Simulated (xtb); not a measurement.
**GFN2-xTB run of C2H8OSi (SMILES C[SiH](C)O)**

Aim: the electronic atomisation energy of C2H8OSi at GFN2-xTB, from 5 runs. 

The results are computed with xtb 6.7.1.

### Step 1. Starting point

C2H8OSi has 12 atoms, charge 0, and is taken as a singlet. SMILES: `C[SiH](C)O`. The shape is that of a GFN2-xTB optimisation. This is one conformer, not always the lowest.

Bond lengths: C1–Si2 1.893 Å, Si2–C3 1.902 Å, Si2–O4 1.634 Å, C1–H5 1.085 Å, C1–H6 1.085 Å, C1–H7 1.086 Å, Si2–H8 1.471 Å, C3–H9 1.085 Å, C3–H10 1.087 Å, C3–H11 1.087 Å, O4–H12 0.952 Å. Some angles: C1–Si2–C3 111.5°, C1–Si2–O4 104.0°, C3–Si2–O4 111.2°, C1–Si2–H8 111.8°, C3–Si2–H8 109.0°, O4–Si2–H8 109.4°, Si2–C1–H5 110.9°, Si2–C1–H6 111.2°, Si2–C1–H7 111.4°, Si2–C3–H9 111.4°.

### Step 2. Energy and forces at GFN2-xTB

The input, detailed.inp:

```
$chrg 0
$spin 0
$end
```

The input, mol.coord:

```
$coord
     -1.795542174574      1.280176065866     -2.329975619880  c
     -0.776072724861     -0.409881596431      0.653826341859  si
      2.609541702757      0.409484753945      1.539994510741  c
     -1.052067225363     -3.402130633948     -0.053384763021  o
     -3.704921450896      0.748331545352     -2.854412413986  h
     -1.757218528767      3.315297718521     -2.080040442637  h
     -0.568656385422      0.817911261261     -3.908596132608  h
     -2.440940337918      0.188651359021      2.797758424770  h
      2.817600549078      2.410496850050      1.935608674932  h
      3.219847651966     -0.609909106723      3.215557973663  h
      3.915531427486     -0.057598852279      0.024925487584  h
     -0.467102503485     -4.690829364636      1.058756855844  h
$end
```

On the command line:

```console
xtb mol.coord --grad --gfn 2 --json -I detailed.inp --parallel 1 > run.log
```

Log:

```text
* xtb version 6.7.1
[...]
          :  # basis functions                  30          :
[...]
          :  # electrons                        26          :
[...]
          :  Hamiltonian                  GFN2-xTB          :
[...]
          :  net charge                          0          :
          :  unpaired electrons                  0          :
[...]
   *** convergence criteria satisfied after 11 iterations ***
[...]
         ::                     SUMMARY                     ::
         :::::::::::::::::::::::::::::::::::::::::::::::::::::
         :: total energy             -14.191443117586 Eh    ::
         :: gradient norm              0.000658778799 Eh/a0 ::
         :: HOMO-LUMO gap              6.942173492607 eV    ::
         ::.................................................::
         :: SCC energy               -14.359768145612 Eh    ::
         :: -> isotropic ES            0.041268370072 Eh    ::
         :: -> anisotropic ES          0.005457216130 Eh    ::
         :: -> anisotropic XC          0.004355791640 Eh    ::
         :: -> dispersion             -0.005845550207 Eh    ::
         :: repulsion energy           0.168325028026 Eh    ::
         :: add. restraining           0.000000000000 Eh    ::
         :: total charge              -0.000000000000 e     ::
         :::::::::::::::::::::::::::::::::::::::::::::::::::::
[...]
        13        2.0000           -0.3899554             -10.6112 (HOMO)
        14                         -0.1348352              -3.6691 (LUMO)
[...]
     #   Z          covCN         q      C6AA      α(0)
     1   6 c        3.651    -0.199    24.782     7.150
     2  14 si       3.439     0.520   103.232    19.839
     3   6 c        3.649    -0.208    24.989     7.181
     4   8 o        1.576    -0.473    22.367     6.382
     5   1 h        0.925     0.028     2.618     2.530
     6   1 h        0.925     0.018     2.760     2.598
     7   1 h        0.925     0.036     2.501     2.473
     8   1 h        0.916    -0.089     5.208     3.569
     9   1 h        0.925     0.021     2.712     2.575
    10   1 h        0.925     0.017     2.783     2.609
    11   1 h        0.925     0.030     2.583     2.513
    12   1 h        0.809     0.298     0.726     1.338
[...]
     #   Z sym  total        # sym  WBO       # sym  WBO       # sym  WBO
 ---------------------------------------------------------------------------
     1   6 c    3.981 --     6 h    0.997     5 h    0.993     7 h    0.987
                             2 si   0.896
     2  14 si   3.879 --     4 o    1.178     1 c    0.896     3 c    0.887
                             8 h    0.877
     3   6 c    3.975 --     9 h    0.996    10 h    0.993    11 h    0.988
                             2 si   0.887
     4   8 o    2.178 --     2 si   1.178    12 h    0.892
     5   1 h    0.999 --     1 c    0.993
     6   1 h    1.000 --     1 c    0.997
     7   1 h    0.999 --     1 c    0.987
     8   1 h    0.992 --     2 si   0.877
     9   1 h    1.000 --     3 c    0.996
    10   1 h    1.000 --     3 c    0.993
[...]
molecular dipole:
                 x           y           z       tot (Debye)
 q only:        0.065      -0.209       0.411
   full:        0.305      -0.176       0.352       1.264
molecular quadrupole (traceless):
[...]
          | TOTAL ENERGY              -14.191443117586 Eh   |
          | GRADIENT NORM               0.000658778799 Eh/α |
          | HOMO-LUMO GAP               6.942173492607 eV   |
           -------------------------------------------------
[...]
```

Standard error:

```text
normal termination of xtb
```

Wall time 0.026 s (1 thread of Intel Xeon 6975P-C (Granite Rapids), shared host).

### Step 3. The C atom: the energy at GFN2-xTB

The input, detailed.inp:

```
$chrg 0
$spin 2
$end
```

The input, mol.coord:

```
$coord
      0.000000000000      0.000000000000      0.000000000000  c
$end
```

Run the same way, it converges to -1.79330 Eh (log not shown).

### Step 4. The H atom: a single-point energy at GFN2-xTB

The input, in.coord:

```
$coord angs
     0.0000000     0.0000000     0.0000000  H
$end
```

Run the same way, it converges to -0.39348 Eh (log not shown).

### Step 5. The O atom: a single-point energy at GFN2-xTB

The input, coord:

```
$coord
      0.000000000000      0.000000000000      0.000000000000  o
$end
```

On the command line:

```console
xtb coord --gfn 2 --uhf 2 --scc | tee xtb.out
```

Log:

```text
* xtb version 6.7.1
[...]
          :  # basis functions                   4          :
[...]
          :  # electrons                         6          :
[...]
          :  Hamiltonian                  GFN2-xTB          :
[...]
          :  net charge                          0          :
          :  unpaired electrons                  2          :
[...]
   *** convergence criteria satisfied after 3 iterations ***
[...]
         ::                     SUMMARY                     ::
         :::::::::::::::::::::::::::::::::::::::::::::::::::::
         :: total energy              -3.767606950376 Eh    ::
         :: gradient norm              0.000000000000 Eh/a0 ::
         :: HOMO-LUMO gap              0.000000000000 eV    ::
         ::.................................................::
         :: SCC energy                -3.767606950376 Eh    ::
         :: -> isotropic ES            0.000000000000 Eh    ::
         :: -> anisotropic ES          0.000000000000 Eh    ::
         :: -> anisotropic XC          0.000000000000 Eh    ::
         :: -> dispersion              0.000000000000 Eh    ::
         :: repulsion energy           0.000000000000 Eh    ::
         :: add. restraining           0.000000000000 Eh    ::
         :: total charge              -0.000000000000 e     ::
         :::::::::::::::::::::::::::::::::::::::::::::::::::::
[...]
         4        1.3333           -0.5697291             -15.5031 (HOMO)
      -------------------------------------------------------------
[...]
     #   Z          covCN         q      C6AA      α(0)
     1   8 o        0.000    -0.000    15.568     5.197
 Mol. C6AA /au·bohr⁶  :         15.568032
 Mol. C8AA /au·bohr⁸  :        314.171359
 Mol. α(0) /au        :          5.196904
[...]
     #   Z sym  total        # sym  WBO       # sym  WBO       # sym  WBO
 ---------------------------------------------------------------------------
     1   8 o    0.000
 ---------------------------------------------------------------------------
molecular dipole:
                 x           y           z       tot (Debye)
 q only:        0.000       0.000       0.000
   full:        0.000       0.000       0.000       0.000
molecular quadrupole (traceless):
                xx          xy          yy          xz          yz          zz
 q only:        0.000       0.000       0.000       0.000       0.000       0.000
  q+dip:        0.000       0.000       0.000       0.000       0.000       0.000
   full:        0.000       0.000       0.000       0.000       0.000       0.000
[...]
          | TOTAL ENERGY               -3.767606950376 Eh   |
          | GRADIENT NORM               0.000000000000 Eh/α |
          | HOMO-LUMO GAP              15.503117000000 eV   |
           -------------------------------------------------
[...]
```

Standard error:

```text
normal termination of xtb
```

Run time: 0.023 s. Hardware: 1 thread of Intel Xeon 6975P-C (Granite Rapids), shared host.

### Step 6. The Si atom: a single-point energy at GFN2-xTB

The input, mol.coord:

```
$coord
      0.000000000000      0.000000000000      0.000000000000  si
$end
```

On the command line:

```console
xtb mol.coord --json -c 0 --uhf 2 > out.txt
```

Log:

```text
* xtb version 6.7.1
[...]
          :  # basis functions                  10          :
[...]
          :  # electrons                         4          :
[...]
          :  Hamiltonian                  GFN2-xTB          :
[...]
          :  net charge                          0          :
          :  unpaired electrons                  2          :
[...]
   *** convergence criteria satisfied after 39 iterations ***
[...]
         ::                     SUMMARY                     ::
         :::::::::::::::::::::::::::::::::::::::::::::::::::::
         :: total energy              -1.569609938455 Eh    ::
         :: gradient norm              0.000000000000 Eh/a0 ::
         :: HOMO-LUMO gap              0.000000000414 eV    ::
         ::.................................................::
         :: SCC energy                -1.569609938455 Eh    ::
         :: -> isotropic ES           -0.004033935417 Eh    ::
         :: -> anisotropic ES          0.000000000000 Eh    ::
         :: -> anisotropic XC         -0.000000000000 Eh    ::
         :: -> dispersion              0.000000000000 Eh    ::
         :: repulsion energy           0.000000000000 Eh    ::
         :: add. restraining           0.000000000000 Eh    ::
         :: total charge               0.000000000000 e     ::
         :::::::::::::::::::::::::::::::::::::::::::::::::::::
[...]
         3        0.6667           -0.1778939              -4.8407 (HOMO)
         4        0.6667           -0.1778939              -4.8407 (LUMO)
[...]
     #   Z          covCN         q      C6AA      α(0)
     1  14 si       0.000     0.000   321.225    38.936
 Mol. C6AA /au·bohr⁶  :        321.225427
 Mol. C8AA /au·bohr⁸  :      22976.177107
 Mol. α(0) /au        :         38.935512
[...]
     #   Z sym  total        # sym  WBO       # sym  WBO       # sym  WBO
 ---------------------------------------------------------------------------
     1  14 si   0.000
 ---------------------------------------------------------------------------
molecular dipole:
                 x           y           z       tot (Debye)
 q only:        0.000       0.000       0.000
   full:       -0.000       0.000       0.000       0.000
molecular quadrupole (traceless):
                xx          xy          yy          xz          yz          zz
 q only:        0.000       0.000       0.000       0.000       0.000       0.000
  q+dip:        0.000       0.000       0.000       0.000       0.000       0.000
   full:       -0.000       0.000       0.000       0.000       0.000      -0.000
[...]
          | TOTAL ENERGY               -1.569609938455 Eh   |
          | GRADIENT NORM               0.000000000000 Eh/α |
          | HOMO-LUMO GAP               0.000000000414 eV   |
           -------------------------------------------------
[...]
```

Standard error:

```text
normal termination of xtb
```

Run time: 0.03 s. Hardware: 1 thread of Intel Xeon 6975P-C (Granite Rapids), shared host.

### Step 7. What came out

At GFN2-xTB:

| quantity | value |
| --- | --- |
| molecule: total energy | -14.19144 Eh |
| molecule: dipole moment | 1.26 D |
| molecule: HOMO energy | -10.61 eV |
| molecule: LUMO energy | -3.67 eV |
| molecule: HOMO–LUMO gap | 6.94 eV |
| molecule: dispersion energy | -15.35 kJ/mol |
| molecule: largest force on an atom | 0.022 eV/Å |
| molecule: mean polarisability (D4 model) | 60.8 bohr³ |
| C atom: total energy | -1.79330 Eh |
| C atom: dipole moment | 0.00 D |
| C atom: HOMO energy (partly filled) | -12.88 eV |
| C atom: LUMO energy | -12.88 eV |
| C atom: mean polarisability (D4 model) | 12.3 bohr³ |
| H atom: total energy | -0.39348 Eh |
| H atom: dipole moment | 0.00 D |
| H atom: HOMO energy (partly filled) | -10.71 eV |
| H atom: mean polarisability (D4 model) | 5.0 bohr³ |
| O atom: total energy | -3.76761 Eh |
| O atom: dipole moment | 0.00 D |
| O atom: HOMO energy (partly filled) | -15.50 eV |
| O atom: mean polarisability (D4 model) | 5.2 bohr³ |
| Si atom: total energy | -1.56961 Eh |
| Si atom: dipole moment | 0.00 D |
| Si atom: HOMO energy (partly filled) | -4.84 eV |
| Si atom: LUMO energy | -4.84 eV |
| Si atom: mean polarisability (D4 model) | 38.9 bohr³ |
| electronic atomisation energy | 57.682 eV |

What this shows: The method runs without spin polarisation, so open shells lack the exchange term that lowers high spin: such energies come out too high. Taking the molecule apart into free atoms costs 57.68 eV (5565 kJ/mol), before zero-point energy and without spin-orbit coupling. Tight-binding and semi-empirical models aren't fitted to free atoms, so this value can be far from the true one. Mulliken charges (molecule) run from -0.47 on O4 to +0.52 on Si2.
